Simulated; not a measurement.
# Mo3N: one candidate structure

Aim: relax Mo3N from this start, Li3N type (P6/mmm, No. 191), and see where it ends.

Method: DFT PBE, scalar-relativistic, plane waves, PAW.

### Step 1. The system as given

It takes space group P6/mmm (No. 191, hexagonal). The conventional cell has a = 3.886 Å, b = 3.886 Å, c = 4.101 Å, α = 90.00°, β = 90.00°, γ = 120.00°. Around Mo (site symmetry 6/mmm) lie 2 N at 2.05 Å. Mo (site symmetry -6m2) has 3 Mo at 2.24 Å and 3 N at 2.24 Å as nearest neighbours. N (site symmetry 6/mmm) is surrounded by 8 Mo at 2.05 to 2.24 Å.

As a file:

```cif
data_structure
_symmetry_space_group_name_H-M 'P6/mmm'
_symmetry_Int_Tables_number 191
_cell_length_a 3.8856
_cell_length_b 3.8856
_cell_length_c 4.1009
_cell_angle_alpha 90.000
_cell_angle_beta 90.000
_cell_angle_gamma 120.000
_cell_volume 53.62
loop_
_atom_site_label
_atom_site_type_symbol
_atom_site_symmetry_multiplicity
_atom_site_Wyckoff_symbol
_atom_site_fract_x
_atom_site_fract_y
_atom_site_fract_z
_atom_site_occupancy
Mo1 Mo 1 b 0.00000 0.00000 0.50000 1
Mo2 Mo 2 c 0.33333 0.66667 0.00000 1
N1 N 1 a 0.00000 0.00000 0.00000 1
```

### Step 2. A first look at the start

input.yaml

```yaml
crystal:
  lattice:
    - [3.8856498494, 0.0, 0.0]
    - [-1.9428249247, 3.3650714798, 0.0]
    - [0.0, 0.0, 4.100900198]
  atoms:
    - { symbol: Mo, position: [0.0, 0.0, 0.5], spin: 1.0 }
    - { symbol: Mo, position: [0.3333333333, 0.6666666667, 0.0], spin: 1.0 }
    - { symbol: Mo, position: [0.6666666667, 0.3333333333, 0.0], spin: 1.0 }
    - { symbol: "N", position: [0.0, 0.0, 0.0] }
basis:
  ecutwfc: 420
kpoints:
  mp_grid: { grid: [6, 6, 4] }
hamiltonian:
  xc: pbe
scf:
  occupations: { method: gaussian, width: 0.1 }
  lower_state_search: "off"
output:
  forces: true
  stress: true
  eigenvalues: true
  populations: true
magnetization:
  spin_polarized: true
```

The run is started by

```bash
> dft run input.yaml --threads 1 --pin off --max-ram 2560MiB --backend cpu --events-out ev --progress --plain --runs-dir out
```

The log of the run (excerpt; [...] marks lines left out):

```text
Warning: RAYON_NUM_THREADS=1 ignored (pool sized by the plan → 1); use --threads N
[...]
Pseudopotentials: kind: paw
Pseudopotential: Mo, paw, valence charge 14, recommended cutoff 420 eV (normal), Mo.paw
Pseudopotential: N, paw, valence charge 5, recommended cutoff 420 eV (normal), N.paw
Functional definition: PBE
[...]
Crystal: 4 atoms, lattice volume = 53.621 Å³
Basis set: ecut = 420 eV, 1057 PW (Γ), exchange–correlation on 54×54×60 points (8 copies of the dense FFT grid, shifted against one another)
Bands: 30, of which v1, the nominal top of the filled ones, is band 24 counted from 1 (23 counted from 0)
Symmetry: 24 space group operations
Space group: P6/mmm (ITA 191), of the structure as read, at distance tolerance 3.8e-5 Å
[...]
Fermi energy:    19.733689 eV
[...]
--- Forces (eV/Å), atoms counted from 1 ---
  atom   1  Mo     0.00000000     0.00000000     0.00000000
  atom   2  Mo     0.00000000    -0.00000000     0.00000000
  atom   3  Mo     0.00000000     0.00000000     0.00000000
  atom   4  N     -0.00000000     0.00000000     0.00000000
[...]
--- Stress (GPa, compression-positive) ---
       59.362979       0.000000       0.000000
        0.000000      59.362979       0.000000
        0.000000       0.000000     -10.574524
  P = ⅓ Tr σ = 36.0505 GPa (360.505 kbar)
--- Band table (eV; the first three rows and the last of 42) ---
[...]
--- Löwdin populations: 4 sites ---
  site symbol       q [e]    m [muB]
     0     Mo     13.7463     0.4436
     1     Mo     13.7353     0.0244
     2     Mo     13.7353     0.0244
     3      N      5.5766    -0.0102
  spilling = 0.004391 (of n_electrons = 47.000000)
```

It took 8.9 s on 1 thread of Arm Neoverse V2, shared host; peak memory 0.33 GiB.

Site by site:

```
atom  moment in the atom's sphere (μB)  Löwdin electrons
 Mo1                              0.25             13.75
 Mo2                              0.02             13.74
 Mo3                              0.02             13.74
  N4                             -0.01              5.58
```

The Löwdin counts miss 0.21 of the 47 electrons, which the atomic orbitals do not span, so they are no charges.

Read-out: pressure 36.1 GPa, largest force 0.00 eV/Å, gap on this mesh none (metal). With stress or forces this large, a rough relaxation on a coarse mesh goes ahead of the careful one.

[end of part 1 of 3]
